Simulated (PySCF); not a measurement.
# C3H8O2Si: core binding energies at several levels of theory, part 2 of 4

PySCF 2.14.0. Atoms count from 0.

### Step 5. Core holes by ΔSCF: PBE0, X2C

What the job is given:

```
{"job": {"kind": "xps", "xc": "PBE0"}, "charge": 0, "multiplicity": 1}
C     -1.998954     0.893904     0.721877
Si    -1.308673    -0.782953     0.298894
O      0.415612    -0.772330     0.290918
C      1.038721    -0.024661    -0.626269
C      2.531393    -0.122972    -0.538434
O      0.432387     0.645652    -1.425743
H     -1.740484     1.616067    -0.065428
H     -1.595887     1.251791     1.681513
H     -3.095717     0.840576     0.809465
H     -1.792585    -1.299038    -1.011265
H     -1.602879    -1.778142     1.367122
H      2.839812    -1.170761    -0.667308
H      2.863259     0.188557     0.462803
H      2.994699     0.506723    -1.305686
```

With the program's defaults for keys left out, this is: delta-SCF UKS PBE0, pcX-2 on the ionised atom, pcseg-1 elsewhere, spin-free X2C.

The program printed:

```text
ground state, core basis on atom 0 (C), 159 functions
  cycle   1  E = -559.20171801  |g| = 8.94e-01
  cycle   2  E = -558.92457335  |g| = 1.51e+00
  cycle   3  E = -559.34764646  |g| = 2.51e-01
  cycle   4  E = -559.35946137  |g| = 7.18e-02
  cycle   5  E = -559.36026678  |g| = 2.53e-02
  cycle   6  E = -559.36040932  |g| = 3.37e-03
  cycle   7  E = -559.36041186  |g| = 9.43e-04
  cycle   8  E = -559.36041186  |g| = 2.81e-04
  E(ground) = -559.36044183 Eh
hole in C 1s of atom 0
  cycle   1  E = -548.14803061  |g| = 1.51e+00
  cycle   2  E = -547.86671430  |g| = 1.53e+00
  cycle   3  E = -548.68258335  |g| = 2.36e-01
  cycle   4  E = -548.70169213  |g| = 9.71e-02
  cycle   5  E = -548.70491189  |g| = 3.21e-02
  cycle   6  E = -548.70524870  |g| = 1.36e-02
  cycle   7  E = -548.70532020  |g| = 2.89e-03
  cycle   8  E = -548.70532473  |g| = 1.42e-03
  cycle   9  E = -548.70532783  |g| = 4.71e-04
  E(ion) = -548.70531372 Eh   <S^2> = 0.7623   hole on atom = 1.000   binding energy = 289.941 eV
ground state, core basis on atom 1 (Si), 170 functions
  cycle   1  E = -559.43223440  |g| = 2.10e-01
  cycle   2  E = -559.43233344  |g| = 3.19e-02
  cycle   3  E = -559.43234845  |g| = 2.49e-02
  cycle   4  E = -559.43244479  |g| = 9.78e-03
  cycle   5  E = -559.43246262  |g| = 1.61e-03
  cycle   6  E = -559.43246243  |g| = 3.14e-04
  E(ground) = -559.43300703 Eh
hole in Si 1s of atom 1
  cycle   1  E = -490.55271709  |g| = 4.38e+00
  cycle   2  E = -490.91479162  |g| = 1.92e+00
  cycle   3  E = -491.43485728  |g| = 6.14e-01
  cycle   4  E = -491.59757597  |g| = 2.45e-01
  cycle   5  E = -491.61714910  |g| = 1.31e-01
  cycle   6  E = -491.62345505  |g| = 2.88e-02
  cycle   7  E = -491.62375469  |g| = 1.02e-02
  cycle   8  E = -491.62379374  |g| = 2.82e-03
  cycle   9  E = -491.62379815  |g| = 4.11e-04
  E(ion) = -491.62428163 Eh   <S^2> = 0.7518   hole on atom = 1.000   binding energy = 1845.169 eV
hole in Si 2p of atom 1
  cycle   1  E = -555.16453268  |g| = 1.22e+00
  cycle   2  E = -555.18186265  |g| = 9.50e-01
  cycle   3  E = -555.46337552  |g| = 2.18e-01
  cycle   4  E = -555.48383969  |g| = 8.97e-02
  cycle   5  E = -555.48587642  |g| = 5.12e-02
  cycle   6  E = -555.48683518  |g| = 1.43e-02
  cycle   7  E = -555.48691756  |g| = 3.07e-03
  cycle   8  E = -555.48692252  |g| = 7.73e-04
  cycle   9  E = -555.48692251  |g| = 2.14e-04
  E(ion) = -555.48742379 Eh   <S^2> = 0.7525   hole on atom = 1.002   binding energy = 107.365 eV
  2p3/2 = 107.100 eV   2p1/2 = 107.720 eV
ground state, core basis on atom 2 (O), 159 functions
  cycle   1  E = -559.39087378  |g| = 9.25e-02
  cycle   2  E = -559.39059731  |g| = 5.11e-02
  cycle   3  E = -559.39048740  |g| = 5.75e-02
  cycle   4  E = -559.39106561  |g| = 7.83e-03
  cycle   5  E = -559.39107747  |g| = 1.61e-03
  cycle   6  E = -559.39107643  |g| = 1.55e-04
  E(ground) = -559.39175028 Eh
hole in O 1s of atom 2
  cycle   1  E = -538.78791452  |g| = 2.24e+00
  cycle   2  E = -538.20507926  |g| = 2.30e+00
  cycle   3  E = -539.43346969  |g| = 7.01e-01
  cycle   4  E = -539.51443871  |g| = 5.26e-01
  cycle   5  E = -539.61640225  |g| = 5.37e-02
  cycle   6  E = -539.61737354  |g| = 1.87e-02
  cycle   7  E = -539.61754870  |g| = 2.87e-03
  cycle   8  E = -539.61755230  |g| = 1.18e-03
  cycle   9  E = -539.61755318  |g| = 3.53e-04
  E(ion) = -539.61838307 Eh   <S^2> = 0.7586   hole on atom = 1.000   binding energy = 538.061 eV
ground state, core basis on atom 3 (C), 159 functions
  cycle   1  E = -559.36740052  |g| = 9.25e-02
  cycle   2  E = -559.36594393  |g| = 1.16e-01
  cycle   3  E = -559.36824462  |g| = 2.27e-02
  cycle   4  E = -559.36829246  |g| = 1.63e-02
  cycle   5  E = -559.36834354  |g| = 1.22e-03
  cycle   6  E = -559.36834376  |g| = 2.11e-04
  E(ground) = -559.36860526 Eh
hole in C 1s of atom 3
  cycle   1  E = -548.01456851  |g| = 1.51e+00
  cycle   2  E = -545.96164984  |g| = 2.32e+00
  cycle   3  E = -548.35029647  |g| = 6.03e-01
  cycle   4  E = -548.48379328  |g| = 4.15e-01
  cycle   5  E = -548.52486776  |g| = 2.61e-01
  cycle   6  E = -548.54955390  |g| = 6.82e-02
  cycle   7  E = -548.55145306  |g| = 1.44e-02
  cycle   8  E = -548.55155588  |g| = 5.86e-03
  cycle   9  E = -548.55159200  |g| = 2.69e-03
  cycle  10  E = -548.55161215  |g| = 1.78e-03
  cycle  11  E = -548.55162736  |g| = 7.43e-04
  cycle  12  E = -548.55163107  |g| = 3.72e-04
  E(ion) = -548.55189396 Eh   <S^2> = 0.7791   hole on atom = 1.000   binding energy = 294.338 eV
ground state, core basis on atom 4 (C), 159 functions
  cycle   1  E = -559.36037573  |g| = 5.91e-02
  cycle   2  E = -559.36037572  |g| = 1.64e-02
  cycle   3  E = -559.36038019  |g| = 1.57e-02
  cycle   4  E = -559.36042898  |g| = 4.32e-03
  cycle   5  E = -559.36043269  |g| = 4.67e-04
  E(ground) = -559.36057318 Eh
hole in C 1s of atom 4
  cycle   1  E = -548.12681958  |g| = 1.51e+00
  cycle   2  E = -547.77640104  |g| = 1.60e+00
  cycle   3  E = -548.60900788  |g| = 4.04e-01
  cycle   4  E = -548.62859995  |g| = 3.38e-01
  cycle   5  E = -548.66992075  |g| = 5.90e-02
  cycle   6  E = -548.67109616  |g| = 2.35e-02
  cycle   7  E = -548.67130292  |g| = 3.59e-03
  cycle   8  E = -548.67131028  |g| = 1.42e-03
  cycle   9  E = -548.67131239  |g| = 5.04e-04
  cycle  10  E = -548.67131240  |g| = 1.88e-04
  E(ion) = -548.67143278 Eh   <S^2> = 0.7623   hole on atom = 1.000   binding energy = 290.866 eV
ground state, core basis on atom 5 (O), 159 functions
  cycle   1  E = -559.38749377  |g| = 9.18e-02
  cycle   2  E = -559.38718096  |g| = 5.13e-02
  cycle   3  E = -559.38703174  |g| = 5.93e-02
  cycle   4  E = -559.38764561  |g| = 6.50e-03
  cycle   5  E = -559.38765509  |g| = 1.09e-03
  cycle   6  E = -559.38765440  |g| = 2.64e-04
  E(ground) = -559.38793509 Eh
hole in O 1s of atom 5
  cycle   1  E = -538.82546241  |g| = 2.23e+00
  cycle   2  E = -538.49419486  |g| = 2.13e+00
  cycle   3  E = -539.55295903  |g| = 5.27e-01
  cycle   4  E = -539.57798849  |g| = 4.43e-01
  cycle   5  E = -539.65179793  |g| = 4.67e-02
  cycle   6  E = -539.65252948  |g| = 1.54e-02
  cycle   7  E = -539.65264848  |g| = 1.75e-03
  cycle   8  E = -539.65265115  |g| = 5.88e-04
  cycle   9  E = -539.65264981  |g| = 2.77e-04
  E(ion) = -539.65294685 Eh   <S^2> = 0.7592   hole on atom = 1.000   binding energy = 537.016 eV
```

Run time: 54 s. Hardware: 1 thread of Arm Neoverse V1, shared host; peak memory 0.68 GiB.

The holes in one table. −ε is the ground-state orbital energy:

| hole | stands for | environment | ΔSCF (eV; 2p as the shell's mean) | −ε (eV) | ⟨S²⟩ |
| --- | --- | --- | --- | --- | --- |
| C1s on C0 | C0 | methyl carbon bonded to Si | 289.94 | 278.1 | 0.762 |
| Si1s on Si1 | Si1 | silicon bonded to C, O, 2 H | 1845.17 | 1807.3 | 0.752 |
| Si2p on Si1 | Si1 | silicon bonded to C, O, 2 H | 107.31 | 100.1 | 0.752 |
| O1s on O2 | O2 | oxygen bonded to C, Si | 538.06 | 523.8 | 0.759 |
| C1s on C3 | C3 | carbonyl carbon | 294.34 | 282.0 | 0.779 |
| C1s on C4 | C4 | methyl carbon α to a carbonyl | 290.87 | 278.7 | 0.762 |
| O1s on O5 | O5 | carbonyl oxygen | 537.02 | 522.7 | 0.759 |

With the spin-orbit splitting: Si1 2p3/2 107.10, 2p1/2 107.72 eV. The table gives each 2p level as the mean over the whole 2p shell (two parts 2p3/2, one part 2p1/2), which differs a little from the single hole in the log.

### Step 6. Core holes by ΔSCF: PBE, X2C

Same as in step 5 but for these lines:

```diff
@@ -1,2 +1,2 @@
-{"job": {"kind": "xps", "xc": "PBE0"}, "charge": 0, "multiplicity": 1}
+{"job": {"kind": "xps", "xc": "PBE"}, "charge": 0, "multiplicity": 1}
 C     -1.998954     0.893904     0.721877
```

Method: delta-SCF UKS PBE, pcX-2 on the ionised atom, pcseg-1 elsewhere, spin-free X2C.

The program printed:

```text
ground state, core basis on atom 0 (C), 159 functions
  cycle   1  E = -559.10693101  |g| = 1.03e+00
  cycle   2  E = -558.29191549  |g| = 2.21e+00
  cycle   3  E = -559.26135223  |g| = 5.42e-01
  cycle   4  E = -559.31986801  |g| = 1.33e-01
  cycle   5  E = -559.32186137  |g| = 7.93e-02
  cycle   6  E = -559.32320879  |g| = 1.08e-02
  cycle   7  E = -559.32324163  |g| = 3.16e-03
  cycle   8  E = -559.32324393  |g| = 9.04e-04
  cycle   9  E = -559.32324347  |g| = 1.72e-04
  E(ground) = -559.32327139 Eh
hole in C 1s of atom 0
  cycle   1  E = -548.12226510  |g| = 1.52e+00
  cycle   2  E = -547.22756730  |g| = 1.97e+00
  cycle   3  E = -548.62514131  |g| = 3.61e-01
  cycle   4  E = -548.65308992  |g| = 2.68e-01
  cycle   5  E = -548.67954611  |g| = 7.33e-02
  cycle   6  E = -548.68099216  |g| = 4.24e-02
  cycle   7  E = -548.68166693  |g| = 1.20e-02
  cycle   8  E = -548.68172249  |g| = 3.05e-03
  cycle   9  E = -548.68172538  |g| = 4.53e-04
  E(ion) = -548.68170332 Eh   <S^2> = 0.7602   hole on atom = 1.000   binding energy = 289.572 eV
ground state, core basis on atom 1 (Si), 170 functions
  cycle   1  E = -559.39517518  |g| = 2.69e-01
  cycle   2  E = -559.39515694  |g| = 5.19e-02
  cycle   3  E = -559.39481230  |g| = 5.94e-02
  cycle   4  E = -559.39525374  |g| = 3.64e-02
  cycle   5  E = -559.39549793  |g| = 4.88e-03
  cycle   6  E = -559.39550483  |g| = 1.42e-03
  cycle   7  E = -559.39550449  |g| = 2.24e-04
  E(ground) = -559.39618201 Eh
hole in Si 1s of atom 1
  cycle   1  E = -490.55029571  |g| = 4.42e+00
  cycle   2  E = -489.21051052  |g| = 2.75e+00
  cycle   3  E = -489.06481864  |g| = 2.18e+00
  cycle   4  E = -491.40553616  |g| = 7.51e-01
  cycle   5  E = -491.46804897  |g| = 6.44e-01
  cycle   6  E = -491.61874436  |g| = 1.65e-01
  cycle   7  E = -491.63022765  |g| = 6.30e-02
  cycle   8  E = -491.63147559  |g| = 2.78e-02
  cycle   9  E = -491.63179127  |g| = 5.90e-03
  cycle  10  E = -491.63180777  |g| = 1.61e-03
  cycle  11  E = -491.63180929  |g| = 3.16e-04
  E(ion) = -491.63241549 Eh   <S^2> = 0.7514   hole on atom = 1.000   binding energy = 1843.946 eV
hole in Si 2p of atom 1
  cycle   1  E = -555.13749753  |g| = 1.23e+00
  cycle   2  E = -554.09077958  |g| = 1.72e+00
  cycle   3  E = -555.10293336  |g| = 8.96e-01
  cycle   4  E = -555.42223949  |g| = 3.14e-01
  cycle   5  E = -555.43888949  |g| = 2.47e-01
  cycle   6  E = -555.46315503  |g| = 4.21e-02
  cycle   7  E = -555.46395455  |g| = 1.72e-02
  cycle   8  E = -555.46407031  |g| = 4.78e-03
  cycle   9  E = -555.46408030  |g| = 1.04e-03
  cycle  10  E = -555.46408206  |g| = 4.94e-04
  E(ion) = -555.46470984 Eh   <S^2> = 0.7517   hole on atom = 1.002   binding energy = 106.981 eV
  2p3/2 = 106.703 eV   2p1/2 = 107.332 eV
ground state, core basis on atom 2 (O), 159 functions
  cycle   1  E = -559.35210163  |g| = 1.17e-01
  cycle   2  E = -559.35068724  |g| = 9.61e-02
  cycle   3  E = -559.34986766  |g| = 1.18e-01
  cycle   4  E = -559.35233072  |g| = 2.53e-02
  cycle   5  E = -559.35245477  |g| = 5.16e-03
  cycle   6  E = -559.35246109  |g| = 4.24e-04
  E(ground) = -559.35331408 Eh
hole in O 1s of atom 2
  cycle   1  E = -538.75975797  |g| = 2.26e+00
  cycle   2  E = -537.14985728  |g| = 2.90e+00
  cycle   3  E = -539.08955148  |g| = 1.11e+00
  cycle   4  E = -539.30815671  |g| = 8.57e-01
  cycle   5  E = -539.58384830  |g| = 1.33e-01
  cycle   6  E = -539.58926781  |g| = 6.97e-02
  cycle   7  E = -539.59162818  |g| = 1.56e-02
  cycle   8  E = -539.59172565  |g| = 4.71e-03
  cycle   9  E = -539.59173595  |g| = 1.27e-03
  cycle  10  E = -539.59173591  |g| = 3.38e-04
  E(ion) = -539.59281834 Eh   <S^2> = 0.7570   hole on atom = 1.000   binding energy = 537.710 eV
ground state, core basis on atom 3 (C), 159 functions
  cycle   1  E = -559.32880476  |g| = 1.07e-01
  cycle   2  E = -559.32452403  |g| = 1.72e-01
  cycle   3  E = -559.32953322  |g| = 4.52e-02
  cycle   4  E = -559.32956760  |g| = 4.34e-02
  cycle   5  E = -559.32993024  |g| = 3.69e-03
  cycle   6  E = -559.32993378  |g| = 6.83e-04
  cycle   7  E = -559.32993449  |g| = 1.33e-04
  E(ground) = -559.33027234 Eh
hole in C 1s of atom 3
  cycle   1  E = -547.99936524  |g| = 1.52e+00
  cycle   2  E = -544.51619289  |g| = 2.97e+00
  cycle   3  E = -548.29949466  |g| = 6.56e-01
  cycle   4  E = -548.22712433  |g| = 7.77e-01
  cycle   5  E = -548.47259145  |g| = 4.09e-01
  cycle   6  E = -548.52742596  |g| = 1.85e-01
  cycle   7  E = -548.54112066  |g| = 4.44e-02
  cycle   8  E = -548.54210954  |g| = 1.07e-02
  cycle   9  E = -548.54216391  |g| = 4.15e-03
  cycle  10  E = -548.54217190  |g| = 1.30e-03
  cycle  11  E = -548.54217224  |g| = 3.46e-04
  E(ion) = -548.54251932 Eh   <S^2> = 0.7688   hole on atom = 1.000   binding energy = 293.550 eV
ground state, core basis on atom 4 (C), 159 functions
  cycle   1  E = -559.32289838  |g| = 7.31e-02
  cycle   2  E = -559.32283289  |g| = 2.45e-02
  cycle   3  E = -559.32266259  |g| = 3.79e-02
  cycle   4  E = -559.32292292  |g| = 1.33e-02
  cycle   5  E = -559.32295854  |g| = 1.42e-03
  cycle   6  E = -559.32295809  |g| = 5.74e-04
  cycle   7  E = -559.32295621  |g| = 4.81e-05
  E(ground) = -559.32312904 Eh
hole in C 1s of atom 4
  cycle   1  E = -548.10319358  |g| = 1.52e+00
  cycle   2  E = -547.01924788  |g| = 2.13e+00
  cycle   3  E = -548.47000826  |g| = 6.75e-01
  cycle   4  E = -548.47588382  |g| = 6.69e-01
  cycle   5  E = -548.63507456  |g| = 1.95e-01
  cycle   6  E = -548.64840575  |g| = 7.30e-02
  cycle   7  E = -548.65037356  |g| = 1.14e-02
  cycle   8  E = -548.65042990  |g| = 3.77e-03
  cycle   9  E = -548.65043676  |g| = 8.00e-04
  cycle  10  E = -548.65043714  |g| = 3.07e-04
  E(ion) = -548.65057952 Eh   <S^2> = 0.7601   hole on atom = 1.000   binding energy = 290.415 eV
ground state, core basis on atom 5 (O), 159 functions
  cycle   1  E = -559.34980367  |g| = 1.15e-01
  cycle   2  E = -559.34826269  |g| = 9.83e-02
  cycle   3  E = -559.34722749  |g| = 1.23e-01
  cycle   4  E = -559.34998098  |g| = 1.65e-02
  cycle   5  E = -559.35003394  |g| = 2.52e-03
  cycle   6  E = -559.35003450  |g| = 7.65e-04
  cycle   7  E = -559.35003337  |g| = 9.59e-05
  E(ground) = -559.35038571 Eh
hole in O 1s of atom 5
  cycle   1  E = -538.79833980  |g| = 2.25e+00
  cycle   2  E = -537.69879438  |g| = 2.62e+00
  cycle   3  E = -539.33754451  |g| = 8.50e-01
  cycle   4  E = -539.36187463  |g| = 8.23e-01
  cycle   5  E = -539.62121768  |g| = 1.06e-01
  cycle   6  E = -539.62422198  |g| = 7.20e-02
  cycle   7  E = -539.62683528  |g| = 1.06e-02
  cycle   8  E = -539.62688302  |g| = 3.87e-03
  cycle   9  E = -539.62688890  |g| = 7.37e-04
  cycle  10  E = -539.62688783  |g| = 1.29e-04
  E(ion) = -539.62726514 Eh   <S^2> = 0.7574   hole on atom = 1.000   binding energy = 536.693 eV
```

It took 29 s on 1 thread of Arm Neoverse V1, shared host; peak memory 0.6 GiB.

Binding energies by hole, beside the orbital energy of the ground state; the difference holds orbital relaxation and, for a density functional, its self-interaction error:

| hole | stands for | environment | ΔSCF (eV; 2p as the shell's mean) | −ε (eV) | ⟨S²⟩ |
| --- | --- | --- | --- | --- | --- |
| C1s on C0 | C0 | methyl carbon bonded to Si | 289.57 | 268.9 | 0.760 |
| Si1s on Si1 | Si1 | silicon bonded to C, O, 2 H | 1843.95 | 1784.1 | 0.751 |
| Si2p on Si1 | Si1 | silicon bonded to C, O, 2 H | 106.91 | 94.6 | 0.752 |
| O1s on O2 | O2 | oxygen bonded to C, Si | 537.71 | 511.3 | 0.757 |
| C1s on C3 | C3 | carbonyl carbon | 293.55 | 272.4 | 0.769 |
| C1s on C4 | C4 | methyl carbon α to a carbonyl | 290.41 | 269.4 | 0.760 |
| O1s on O5 | O5 | carbonyl oxygen | 536.69 | 510.2 | 0.757 |

With the spin-orbit splitting: Si1 2p3/2 106.70, 2p1/2 107.33 eV. The table gives each 2p level as the mean over the whole 2p shell (two parts 2p3/2, one part 2p1/2), which differs a little from the single hole in the log.

(Continued in part 3 of 4.)
